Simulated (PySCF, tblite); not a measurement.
# C₅H₂NSSe−: geometry, infrared bands and NMR shifts

What infrared bands and NMR shifts should C₅H₂NSSe− (`N#Cc1ccc([Se-])s1`) show?

The runs use tblite 0.8.0 and PySCF 2.14.0, with density-fitted response routines of our own; the level of theory stands in each step. All values are computed, except where a source is named. Atoms count from 0, in the outputs and in this text.

**1. Starting geometry**

10 atoms, charge -1, multiplicity 1; geometry from: force field or distance geometry start.

Bonds of the start (Å): N0–C1 1.15, C1–C2 1.45, C2–C3 1.35, C3–C4 1.34, C4–C5 1.36, C5–Se6 2.14, C5–S7 1.83, S7–C2 1.91, C3–H8 1.11, C4–H9 1.11.

**2. Geometry optimisation with GFN2-xTB**

The job: settings as JSON, then the geometry in Å.

```
{"job": {"kind": "relax", "xc": "GFN2-xTB", "basis": "xTB"}, "charge": -1, "multiplicity": 1}
N     -3.619900     0.367700     0.406100
C     -2.472100     0.310000     0.308400
C     -1.034500     0.205000     0.194200
C     -0.257000    -0.671500    -0.486200
C      1.070800    -0.505700    -0.398700
C      1.521200     0.550100     0.329200
Se     3.608400     0.977200     0.547100
S      0.112800     1.467300     1.047700
H     -0.709900    -1.515700    -1.055500
H      1.789100    -1.179700    -0.914700
```

Run with:

```console
$ OMP_NUM_THREADS=1 python probes_run.py task.json out
```

This one command runs all jobs of the session in turn.

Standard output:

```text
step      E/eV     max force
  0    -578.06213    3.579
  1    -578.45247    3.268
  2    -578.64606    4.885
  3    -578.91450    1.444
  4    -579.00982    0.932
  5    -579.10494    0.856
  6    -579.12860    0.515
  7    -579.16045    0.337
  8    -579.16722    0.286
  9    -579.17355    0.236
 10    -579.17965    0.272
 11    -579.18522    0.223
 12    -579.18823    0.137
 13    -579.18965    0.098
 14    -579.19049    0.089
 15    -579.19129    0.103
 16    -579.19192    0.084
 17    -579.19227    0.061
 18    -579.19250    0.049
 19    -579.19283    0.070
 20    -579.19331    0.095
 21    -579.19379    0.081
 22    -579.19407    0.055
 23    -579.19420    0.055
 24    -579.19433    0.048
 25    -579.19453    0.065
 26    -579.19475    0.062
 27    -579.19489    0.032
 28    -579.19494    0.016
 29    -579.19496    0.015
 30    -579.19497    0.011
 31    -579.19498    0.004
```

Step by step:

| step | energy from step 0 (eV) | largest force (eV/Å) |
| --- | --- | --- |
| 0 | 0.0000 | 3.5789 |
| 1 | -0.3903 | 3.2675 |
| 2 | -0.5839 | 4.8848 |
| 3 | -0.8524 | 1.4441 |
| 4 | -0.9477 | 0.9318 |
| 5 | -1.0428 | 0.8560 |
| 6 | -1.0665 | 0.5152 |
| 7 | -1.0983 | 0.3374 |
| 8 | -1.1051 | 0.2856 |
| 9 | -1.1114 | 0.2365 |
| 10 | -1.1175 | 0.2722 |
| 11 | -1.1231 | 0.2233 |
| 12 | -1.1261 | 0.1365 |
| 13 | -1.1275 | 0.0984 |
| 14 | -1.1284 | 0.0886 |
| 15 | -1.1292 | 0.1026 |
| 16 | -1.1298 | 0.0836 |
| 17 | -1.1301 | 0.0606 |
| 18 | -1.1304 | 0.0487 |
| 19 | -1.1307 | 0.0696 |
| 20 | -1.1312 | 0.0953 |
| 21 | -1.1317 | 0.0807 |
| 22 | -1.1319 | 0.0545 |
| 23 | -1.1321 | 0.0549 |
| 24 | -1.1322 | 0.0484 |
| 25 | -1.1324 | 0.0651 |
| 26 | -1.1326 | 0.0619 |
| 27 | -1.1328 | 0.0320 |
| 28 | -1.1328 | 0.0164 |
| 29 | -1.1328 | 0.0153 |
| 30 | -1.1328 | 0.0112 |
| 31 | -1.1328 | 0.0045 |

Close pairs (by a distance rule), those that changed most:

| bond | before (Å) | after (Å) | change (Å) |
| --- | --- | --- | --- |
| C5–Se6 | 2.142 | 1.834 | -0.308 |
| C2–S7 | 1.907 | 1.754 | -0.153 |
| C5–S7 | 1.828 | 1.743 | -0.084 |
| C1–C2 | 1.446 | 1.381 | -0.065 |
| C3–C4 | 1.341 | 1.390 | +0.049 |
| C3–H8 | 1.114 | 1.079 | -0.036 |
| C4–H9 | 1.112 | 1.076 | -0.036 |
| C2–C3 | 1.355 | 1.381 | +0.026 |

The end geometry stands in the next job.

**3. Infrared spectrum with GFN2-xTB**

The job: settings as JSON, then the geometry in Å.

```
{"job": {"kind": "ir", "xc": "GFN2-xTB", "basis": "xTB"}, "charge": -1, "multiplicity": 1}
N     -3.484472     0.430436     0.442937
C     -2.336104     0.352737     0.342237
C     -0.966507     0.237306     0.205763
C     -0.267548    -0.717967    -0.505194
C      1.111321    -0.554793    -0.443177
C      1.515648     0.525869     0.313172
Se     3.238077     1.068575     0.633093
S      0.136870     1.367085     0.969493
H     -0.761764    -1.507254    -1.049426
H      1.823362    -1.197340    -0.931427
```

Standard output:

```text
mode    cm-1     km/mol
  1      77.0      7.63
  2     114.1      9.61
  3     213.2      0.49
  4     218.0      1.34
  5     286.3      0.48
  6     397.2      4.69
  7     496.2      7.01
  8     496.9      5.77
  9     523.2      3.89
 10     536.7      1.66
 11     679.0      8.62
 12     696.1      1.86
 13     780.4     14.68
 14     830.5      0.00
 15     886.6    149.43
 16    1069.5      0.72
 17    1151.7      9.14
 18    1184.1     13.06
 19    1332.8    130.07
 20    1418.3    630.40
 21    1509.0     96.40
 22    2316.0   1084.24
 23    3087.3     58.58
 24    3120.5     27.59
```

The strongest bands and the atoms that carry them (share of the mass-weighted mode):

| cm⁻¹ | km/mol | atoms |
| --- | --- | --- |
| 780 | 14.7 | H9 57 %, H8 25 %, C4 11 % |
| 887 | 149.4 | C5 68 %, C4 12 % |
| 1333 | 130.1 | C5 26 %, C4 24 %, C2 22 %, C3 15 % |
| 1418 | 630.4 | C4 56 %, C3 24 %, C5 13 % |
| 1509 | 96.4 | C2 42 %, C3 35 % |
| 2316 | 1084.2 | C1 61 %, N0 37 % |
| 3087 | 58.6 | H8 90 % |
| 3120 | 27.6 | H9 89 % |

**4. Nuclear shieldings: PBE0/pcSseg-1**

The job, as its differences from that of step 3:

```diff
@@ -1,2 +1,2 @@
-{"job": {"kind": "ir", "xc": "GFN2-xTB", "basis": "xTB"}, "charge": -1, "multiplicity": 1}
+{"job": {"kind": "nmr", "xc": "PBE0", "basis": "pcSseg-1"}, "charge": -1, "multiplicity": 1}
 N     -3.484472     0.430436     0.442937
```

Method: GIAO PBE0/pcSseg-1 NMR shielding, non-relativistic, gas phase.

Standard output:

```text
coarse grid: 49616 points
cycle   1  E = -3045.1943316201  dE =  4.387e-01  |g| = 7.578e-01  |ddm| = 3.941e+00
cycle   2  E = -3045.0536859067  dE =  1.406e-01  |g| = 9.390e-01  |ddm| = 1.998e+00
cycle   3  E = -3045.2213338626  dE = -1.676e-01  |g| = 4.663e-01  |ddm| = 1.606e+00
cycle   4  E = -3045.2691416429  dE = -4.781e-02  |g| = 7.244e-02  |ddm| = 4.421e-01
cycle   5  E = -3045.2700929528  dE = -9.513e-04  |g| = 4.062e-02  |ddm| = 1.333e-01
cycle   6  E = -3045.2705231551  dE = -4.302e-04  |g| = 6.618e-03  |ddm| = 5.576e-02
cycle   7  E = -3045.2705321691  dE = -9.014e-06  |g| = 2.932e-03  |ddm| = 8.309e-03
final grid: 102600 points
cycle   8  E = -3045.2705591922  dE =  4.101e-06  |g| = 4.799e-03  |ddm| = 8.013e-03
cycle   9  E = -3045.2705417322  dE =  1.746e-05  |g| = 9.165e-03  |ddm| = 1.556e-02
cycle  10  E = -3045.2705650520  dE = -2.332e-05  |g| = 1.096e-03  |ddm| = 1.135e-02
cycle  11  E = -3045.2705653449  dE = -2.929e-07  |g| = 1.500e-04  |ddm| = 1.236e-03
cycle  12  E = -3045.2705653494  dE = -4.499e-09  |g| = 3.536e-05  |ddm| = 1.641e-04
cycle  13  E = -3045.2705653496  dE = -2.647e-10  |g| = 1.392e-05  |ddm| = 4.291e-05
converged SCF energy = -3045.2705653496

GIAO shielding tensors (ppm)
atom      isotropic    diamagn.    paramagn.     s11        s22        s33       span
  0 N      -28.051     343.771    -371.821   -200.484    -85.259    201.592    402.076
  1 C       63.103     255.425    -192.322    -54.238    -42.365    285.913    340.151
  2 C       91.360     262.847    -171.487     42.430    100.724    130.927     88.497
  3 C       45.032     248.416    -203.384    -48.153     41.600    141.647    189.800
  4 C       55.400     248.428    -193.028    -16.399     67.565    115.034    131.433
  5 C      -17.965     259.351    -277.317   -123.527    -27.314     96.944    220.471
  6 Se    1431.042    2997.628   -1566.586    892.194   1580.854   1820.079    927.885
  7 S      234.630    1054.703    -820.074    -34.999    343.059    395.828    430.827
  8 H       24.903      31.284      -6.381     23.242     23.612     27.856      4.614
  9 H       25.221      31.158      -5.938     22.207     25.155     28.300      6.093
```

It took 30 s on 1 thread of Arm Neoverse V1, shared host; peak memory 0.8 GiB.

Shifts follow as δ = σ(reference) − σ, with reference shieldings (ppm) from runs at the same level and on the same kind of geometry: 1H TMS 31.72, 13C TMS 186.9, 15N NH3 267.7, 77Se Me2Se 1758, 33S CS2 504. The references are single molecules in the gas phase, so shifts against H2O, NH3, PH3, H3PO4 or CFCl3 are not on the usual liquid scales and can be off by tens of ppm.

| atoms | environment | σ (ppm) | δ (ppm) |
| --- | --- | --- | --- |
| C5 | substituted aromatic carbon next to the ring sulfur | -18.0 | 204.9 |
| C3 | aromatic CH | 45.0 | 141.9 |
| C4 | aromatic CH | 55.4 | 131.5 |
| C1 | nitrile carbon | 63.1 | 123.8 |
| C2 | substituted aromatic carbon next to the ring sulfur | 91.4 | 95.6 |
| H8 | hydrogen on an aromatic CH | 24.90 | 6.81 |
| H9 | hydrogen on an aromatic CH | 25.22 | 6.50 |
| N0 | nitrile nitrogen | -28.1 | 295.8 |
| Se6 | selenium bonded to C | 1431 | 327 |
| S7 | aromatic ring sulfur | 235 | 269 |

The run also stored atomic charges by several schemes (e):

| atoms | Mulliken | IAO | Hirshfeld | ESP fit |
| --- | --- | --- | --- | --- |
| N0 | -0.33 | -0.35 | -0.31 | -0.59 |
| C1 | 0.14 | 0.14 | 0.03 | 0.46 |
| C2 | -0.46 | -0.28 | -0.08 | -0.22 |
| C3 | 0.03 | -0.15 | -0.07 | -0.23 |
| C4 | 0.01 | -0.24 | -0.12 | -0.03 |
| C5 | -0.41 | -0.24 | -0.07 | -0.09 |
| Se6 | -0.41 | -0.46 | -0.48 | -0.54 |
| S7 | 0.32 | 0.28 | 0.04 | 0.01 |

Mayer bond orders: N0–C1 3.00, C1–C2 1.10, C2–C3 1.40, C3–C4 1.36, C4–C5 1.37, C5–Se6 1.23, C5–S7 1.08, S7–C2 1.04.

Ring of atoms C2, C3, C4, C5, S7: NICS(0) -9.3, NICS(1) -8.3, NICS(1)zz -16.2 ppm (means of both faces).

**5. Summary of results**

| quantity | value |
| --- | --- |
| strongest single infrared mode (GFN2-xTB) | 2316 cm⁻¹, 1084 km/mol |
| zero-point energy (GFN2-xTB) | 33.5 kcal/mol |
| 13C shifts against TMS (PBE0/pcSseg-1) | 204.9, 141.9, 131.5, 123.8, 95.6 ppm |
| 1H shifts against TMS (PBE0/pcSseg-1) | 6.81, 6.50 ppm |
| 15N shifts against NH3 (PBE0/pcSseg-1) | 295.8 ppm |
| 77Se shifts against Me2Se (PBE0/pcSseg-1) | 327 ppm |
| 33S shifts against CS2 (PBE0/pcSseg-1) | 269 ppm |

What this shows: Over 31 steps the energy fell by 1.133 eV; of the close pairs, C5–Se6 changed most, 2.142 to 1.834 Å. All 24 modes are real, so the xTB geometry is a minimum. The strongest single mode, at 2316 cm⁻¹, moves mainly C1 and N0. Unscaled tight-binding wavenumbers are off by several per cent, some by more. Its intensities can rank the bands wrongly. At PBE0/pcSseg-1: The largest span, 928 ppm, is at Se6, where the paramagnetic term is -1567 ppm. NICS(1)zz of -16 ppm above the planar ring from C2 marks a diatropic (aromatic) ring current. Spin-orbit coupling is left out, which matters for shieldings and couplings at and beside the heavy atoms.
